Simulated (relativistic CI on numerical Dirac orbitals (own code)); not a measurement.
# Mt³⁺: one ion under different settings

How much do the settings matter for Mt³⁺? One ion, several inputs.

Program: relativistic CI on numerical Dirac orbitals (own code) version 3. Level of theory: Dirac-Coulomb-Breit CI, KLI orbitals optimised for each configuration, model QED (radiative potential, 1s self-energy scaled to tabulated hydrogen-like ionisation energies), numerical settings as typed. These are calculated values, not measurements, unless marked.

## 1. The atom as given

- ion: Mt³⁺ (Mt IV)
- nuclear charge: 109
- electrons: 106
- isotope: A = 277

## 2. The usual input

Settings of the run:

```ini
atom Mt  Z=109  charge=3  electrons=106
nucleus A=277  rms_radius_fm=6.0196
hamiltonian dirac-coulomb  breit=on  qed=on  c_scale=1
orbitals kli  potential=per-configuration
slater_scale 1
correlation none
mixing on
grid step=0.0125 r_max=98.4
scf mixing=0.4 start=green max_iterations=150 tolerance=2e-08 node_fill=0.05
configurations
  [Rn] 5f14 6d5 7s
  [Rn] 5f14 6d6
  [Rn] 5f14 6d4 7s2
  [Rn] 5f14 6d5 7p
  [Rn] 5f14 6d5 8s
end
```

Run with:

```
$ python run_levels.py task.json out
```

The settings of every run stand in task.json; they run in order.

Results of the run (chosen fields of its result record, rounded):

```text
{
  "status": "converged",
  "levels [i, E_cm, J2, conf, term, w_term, w_jj]": [
    [0, 0, 6, "6d5 7s", "7S", 0.7505, 0.4121],
    [1, 12435.55, 0, "6d4 7s2", "3P", 0.1862, 0.3815],
    [2, 12868.708, 8, "6d6", "5D", 0.5939, 0.6109],
    [3, 13051.841, 4, "6d6", "5D", 0.1982, 0.3849],
    [4, 17065.98, 6, "6d6", "5D", 0.2771, 0.2796],
    [5, 18379.975, 2, "6d6", "5D", 0.3279, 0.3962],
    [6, 23254.542, 4, "6d5 7s", "5G", 0.2437, 0.3479],
    [7, 23991.927, 6, "6d6", "5D", 0.2414, 0.3054],
    [8, 25682.16, 8, "6d5 7s", "5D", 0.1613, 0.4461],
    [9, 27810.708, 4, "6d5 7s", "5D", 0.2447, 0.3276],
    [10, 30256.689, 0, "6d6", "1S", 0.235, 0.3559],
    [11, 31018.254, 2, "6d5 7s", "3D", 0.3388, 0.2803],
    [12, 31708.119, 10, "6d5 7s", "5G", 0.4544, 0.5811],
    [13, 31736.895, 4, "6d5 7s", "5G", 0.3078, 0.6291],
    "... 16 more rows left out ..."
  ],
  "total_energy [Ha]": -43800.967087,
  "n_levels_all": 430,
  "overlap": 2.89669e-11,
  "scf_iterations": [16, 13, 13, 13, 13],
  "orbital_energies [Ha]": {"1s": -6527.71, "2s": -1309.14, "2p1/2": -1273.79, "2p3/2": -933.067, "3s": -348.821, "3p1/2": -331.661, "3p3/2": -249.857, "3d3/2": -222.975, "3d5/2": -208.515, "4s": -98.9474, "4p1/2": -90.6334, "4p3/2": -67.5643, "4d3/2": -54.6181, "4d5/2": -50.7775, "4f5/2": -33.7851, "4f7/2": -32.6699, "5s": -25.7069, "5p1/2": -22.0652, "5p3/2": -15.6865, "5d3/2": -10.3795, "5d5/2": -9.46432, "5f5/2": -3.31237, "5f7/2": -3.13433, "6s": -5.47275, "6p1/2": -4.22156, "6p3/2": -2.97614, "6d3/2": -1.56959, "6d5/2": -1.46792, "7s": -1.4714},
  "configurations [conf, odd, states, E_av_Ha, breit_Ha, qed_Ha]": [
    ["6d5 7s", 0, 504, -43923.5454, 71.48, 51.39],
    ["6d6", 0, 210, -43923.5793, 71.48, 51.39],
    ["6d4 7s2", 0, 210, -43923.46348, 71.48, 51.39],
    ["6d5 7p", 1, 1512, -43923.12982, 71.48, 51.39],
    ["6d5 8s", 0, 504, -43922.81329, 71.48, 51.39]
  ],
  "scf_steps of the first configuration [iteration, E_Ha, residual, outer_eigenvalue_Ha]": [
    [1, -43836.76938, 3.53, -2.498],
    [2, -43914.8312, 1.53, -1.643],
    [3, -43922.49953, 0.503, -1.411],
    [4, -43923.31279, 0.282, -1.455],
    [5, -43923.53904, 0.089, -1.441],
    [6, -43923.54143, 0.0257, -1.417],
    [7, -43923.54306, 0.0121, -1.444],
    [8, -43923.54533, 0.0188, -1.513],
    [9, -43923.54534, 0.019, -1.514],
    [10, -43923.54582, 0.0181, -1.431],
    [11, -43923.54571, 0.0193, -1.429],
    [12, -43923.5454, 0.000293, -1.471],
    [13, -43923.5454, 2.62e-06, -1.471],
    [14, -43923.5454, 5.86e-07, -1.471],
    [15, -43923.5454, 5.65e-08, -1.471],
    [16, -43923.5454, 9.2e-09, -1.471]
  ]
}
```

Run time: 0.89 s. Hardware: 1 thread of Neoverse-V2, shared host.

## 3. Node fill 0.2

Settings: those of step 2 with these lines changed.

```diff
@@ -8,3 +8,3 @@
 grid step=0.0125 r_max=98.4
-scf mixing=0.4 start=green max_iterations=150 tolerance=2e-08 node_fill=0.05
+scf mixing=0.4 start=green max_iterations=150 tolerance=2e-08 node_fill=0.2
 configurations
```

Results of the run:

```text
{
  "status": "converged",
  "levels [i, E_cm, J2, conf, term, w_term]": [
    [0, 0, 6, "6d5 7s", "7S", 0.7321],
    [1, 11981.657, 0, "6d4 7s2", "3P", 0.195],
    [2, 12576.822, 8, "6d6", "5D", 0.5826],
    [3, 12642.783, 4, "6d6", "5D", 0.1879],
    [4, 17032.076, 6, "6d6", "5D", 0.257],
    [5, 18428.404, 2, "6d6", "5D", 0.3211],
    [6, 23070.79, 4, "6d5 7s", "5G", 0.2459],
    [7, 23943.119, 6, "6d6", "5D", 0.257],
    "... 22 more rows left out ..."
  ],
  "total_energy [Ha]": -43800.999657,
  "n_levels_all": 430,
  "overlap": 2.7138e-11,
  "scf_iterations": [17, 13, 13, 13, 13],
  "orbital_energies [Ha]": {"1s": -6525.39, "2s": -1307.78, "2p1/2": -1272.29, "2p3/2": -931.807, "3s": -348.166, "3p1/2": -330.954, "3p3/2": -249.254, "3d3/2": -222.313, "3d5/2": -207.889, "4s": -98.6416, "4p1/2": -90.3095, "4p3/2": -67.2886, "4d3/2": -54.3311, "4d5/2": -50.5051, "4f5/2": -33.5127, "4f7/2": -32.4045, "5s": -25.5957, "5p1/2": -21.952, "5p3/2": -15.6085, "5d3/2": -10.3039, "5d5/2": -9.39444, "5f5/2": -3.25672, "5f7/2": -3.08075, "6s": -5.42874, "6p1/2": -4.18072, "6p3/2": -2.94811, "6d3/2": -1.54986, "6d5/2": -1.45008, "7s": -1.45878},
  "configurations [conf, odd, states, E_av_Ha, breit_Ha, qed_Ha]": [
    ["6d5 7s", 0, 504, -43923.49151, 71.41, 51.38],
    ["6d6", 0, 210, -43923.52606, 71.41, 51.38],
    ["6d4 7s2", 0, 210, -43923.40923, 71.41, 51.38],
    ["6d5 7p", 1, 1512, -43923.07652, 71.41, 51.38],
    ["6d5 8s", 0, 504, -43922.7594, 71.41, 51.38]
  ],
  "scf_steps of the first configuration [iteration, E_Ha, residual, outer_eigenvalue_Ha]": [
    [1, -43836.76938, 3.61, -2.498],
    [2, -43915.42485, 1.55, -1.635],
    [3, -43922.45488, 0.51, -1.401],
    [4, -43923.35969, 0.276, -1.446],
    [5, -43923.51804, 0.0614, -1.43],
    [6, -43923.48721, 0.0213, -1.425],
    [7, -43923.48222, 0.0198, -1.438],
    [8, -43923.48882, 0.00971, -1.443],
    [9, -43923.49184, 0.00377, -1.45],
    [10, -43923.49143, 0.00272, -1.453],
    [11, -43923.49143, 0.00227, -1.454],
    [12, -43923.49151, 5.14e-06, -1.459],
    [13, -43923.49151, 1.2e-06, -1.459],
    [14, -43923.49151, 9.83e-08, -1.459],
    [15, -43923.49151, 4.21e-08, -1.459],
    [16, -43923.49151, 2.51e-08, -1.459],
    [17, -43923.49151, 3.5e-09, -1.459]
  ]
}
```

It took 0.9 s on 1 thread of Neoverse-V2, shared host.

## 4. Slater scale 0.5

Settings: those of step 3 with these lines changed.

```diff
@@ -4,3 +4,3 @@
 orbitals kli  potential=per-configuration
-slater_scale 1
+slater_scale 0.5
 correlation none
@@ -8,3 +8,3 @@
 grid step=0.0125 r_max=98.4
-scf mixing=0.4 start=green max_iterations=150 tolerance=2e-08 node_fill=0.2
+scf mixing=0.4 start=green max_iterations=150 tolerance=2e-08 node_fill=0.05
 configurations
```

Results of the run:

```text
{
  "status": "converged",
  "levels [i, E_cm, J2, conf, term, w_term]": [
    [0, 0, 6, "6d5 7s", "5P", 0.3165],
    [1, 3069.3463, 4, "6d6", "3P", 0.1851],
    [2, 3607.8494, 8, "6d6", "5D", 0.3935],
    [3, 5931.364, 0, "6d6", "3P", 0.2238],
    [4, 9632.8072, 4, "6d6", "3P", 0.2169],
    [5, 12277.4, 6, "6d5 7s", "7S", 0.3602],
    [6, 14208.87, 2, "6d6", "5D", 0.2834],
    [7, 16120.692, 8, "6d6", "5D", 0.2094],
    "... 22 more rows left out ..."
  ],
  "total_energy [Ha]": -43800.87515,
  "n_levels_all": 430,
  "overlap": 2.89669e-11,
  "scf_iterations": [16, 13, 13, 13, 13],
  "orbital_energies [Ha]": {"1s": -6527.71, "2s": -1309.14, "2p1/2": -1273.79, "2p3/2": -933.067, "3s": -348.821, "3p1/2": -331.661, "3p3/2": -249.857, "3d3/2": -222.975, "3d5/2": -208.515, "4s": -98.9474, "4p1/2": -90.6334, "4p3/2": -67.5643, "4d3/2": -54.6181, "4d5/2": -50.7775, "4f5/2": -33.7851, "4f7/2": -32.6699, "5s": -25.7069, "5p1/2": -22.0652, "5p3/2": -15.6865, "5d3/2": -10.3795, "5d5/2": -9.46432, "5f5/2": -3.31237, "5f7/2": -3.13433, "6s": -5.47275, "6p1/2": -4.22156, "6p3/2": -2.97614, "6d3/2": -1.56959, "6d5/2": -1.46792, "7s": -1.4714},
  "configurations [conf, odd, states, E_av_Ha, breit_Ha, qed_Ha]": [
    ["6d5 7s", 0, 504, -43923.5454, 71.48, 51.39],
    ["6d6", 0, 210, -43923.5793, 71.48, 51.39],
    ["6d4 7s2", 0, 210, -43923.46348, 71.48, 51.39],
    ["6d5 7p", 1, 1512, -43923.12982, 71.48, 51.39],
    ["6d5 8s", 0, 504, -43922.81329, 71.48, 51.39]
  ],
  "scf_steps of the first configuration [iteration, E_Ha, residual, outer_eigenvalue_Ha]": [
    [1, -43836.76938, 3.53, -2.498],
    [2, -43914.8312, 1.53, -1.643],
    [3, -43922.49953, 0.503, -1.411],
    [4, -43923.31279, 0.282, -1.455],
    [5, -43923.53904, 0.089, -1.441],
    [6, -43923.54143, 0.0257, -1.417],
    [7, -43923.54306, 0.0121, -1.444],
    [8, -43923.54533, 0.0188, -1.513],
    [9, -43923.54534, 0.019, -1.514],
    [10, -43923.54582, 0.0181, -1.431],
    [11, -43923.54571, 0.0193, -1.429],
    [12, -43923.5454, 0.000293, -1.471],
    [13, -43923.5454, 2.62e-06, -1.471],
    [14, -43923.5454, 5.86e-07, -1.471],
    [15, -43923.5454, 5.65e-08, -1.471],
    [16, -43923.5454, 9.2e-09, -1.471]
  ]
}
```

It took 0.9 s on 1 thread of Neoverse-V2, shared host.

## 5. Speed-of-light factor 2

Settings: those of step 4 with these lines changed.

```diff
@@ -2,5 +2,5 @@
 nucleus A=277  rms_radius_fm=6.0196
-hamiltonian dirac-coulomb  breit=on  qed=on  c_scale=1
+hamiltonian dirac-coulomb  breit=on  qed=on  c_scale=2
 orbitals kli  potential=per-configuration
-slater_scale 0.5
+slater_scale 1
 correlation none
```

Results of the run:

```text
{
  "status": "converged",
  "levels [i, E_cm, J2, conf, term, w_term]": [
    [0, 0, 8, "6d6", "5D", 0.9573],
    [1, 2291.9102, 6, "6d6", "5D", 0.976],
    [2, 3328.9649, 4, "6d6", "5D", 0.9407],
    [3, 4162.8148, 2, "6d6", "5D", 0.9478],
    [4, 4523.4398, 0, "6d6", "5D", 0.9446],
    [5, 16604.192, 8, "6d6", "3H", 0.341],
    [6, 17741.152, 4, "6d6", "3P", 0.8632],
    [7, 17790.481, 12, "6d6", "3H", 0.9397],
    "... 22 more rows left out ..."
  ],
  "total_energy [Ha]": -39361.386592,
  "n_levels_all": 430,
  "overlap": 4.6513e-11,
  "scf_iterations": [12, 12, 12, 12, 12],
  "orbital_energies [Ha]": {"1s": -5478.22, "2s": -1006.39, "2p1/2": -978.547, "2p3/2": -922.103, "3s": -269.444, "3p1/2": -255.568, "3p3/2": -242.263, "3d3/2": -217.385, "3d5/2": -213.905, "4s": -75.8368, "4p1/2": -69.0924, "4p3/2": -65.349, "4d3/2": -53.1927, "4d5/2": -52.2765, "4f5/2": -35.458, "4f7/2": -35.165, "5s": -19.0633, "5p1/2": -16.1535, "5p3/2": -15.1317, "5d3/2": -10.0987, "5d5/2": -9.87921, "5f5/2": -3.65569, "5f7/2": -3.60646, "6s": -3.97333, "6p1/2": -3.03634, "6p3/2": -2.84726, "6d3/2": -1.48709, "6d5/2": -1.46122, "7s": -1.13742},
  "configurations [conf, odd, states, E_av_Ha, breit_Ha, qed_Ha]": [
    ["6d5 7s", 0, 504, -39398.95116, 14.92, 23.12],
    ["6d6", 0, 210, -39399.29731, 14.92, 23.12],
    ["6d4 7s2", 0, 210, -39398.53321, 14.92, 23.12],
    ["6d5 7p", 1, 1512, -39398.71865, 14.92, 23.12],
    ["6d5 8s", 0, 504, -39398.39619, 14.92, 23.12]
  ],
  "scf_steps of the first configuration [iteration, E_Ha, residual, outer_eigenvalue_Ha]": [
    [1, -39363.20972, 2.51, -1.839],
    [2, -39396.26338, 0.725, -1.329],
    [3, -39398.73336, 0.231, -1.165],
    [4, -39398.94244, 0.091, -1.156],
    [5, -39398.95013, 0.00852, -1.137],
    [6, -39398.95038, 0.0032, -1.138],
    [7, -39398.95083, 0.00129, -1.138],
    [8, -39398.95119, 0.000195, -1.137],
    [9, -39398.95117, 1.18e-05, -1.137],
    [10, -39398.95116, 1.21e-06, -1.137],
    [11, -39398.95116, 1.28e-07, -1.137],
    [12, -39398.95116, 3.16e-09, -1.137]
  ]
}
```

Run time: 0.83 s. Hardware: 1 thread of Neoverse-V2, shared host.

A changed speed of light describes a fictitious ion. The QED potentials keep the true α.

(Continued in part 2 of 2.)
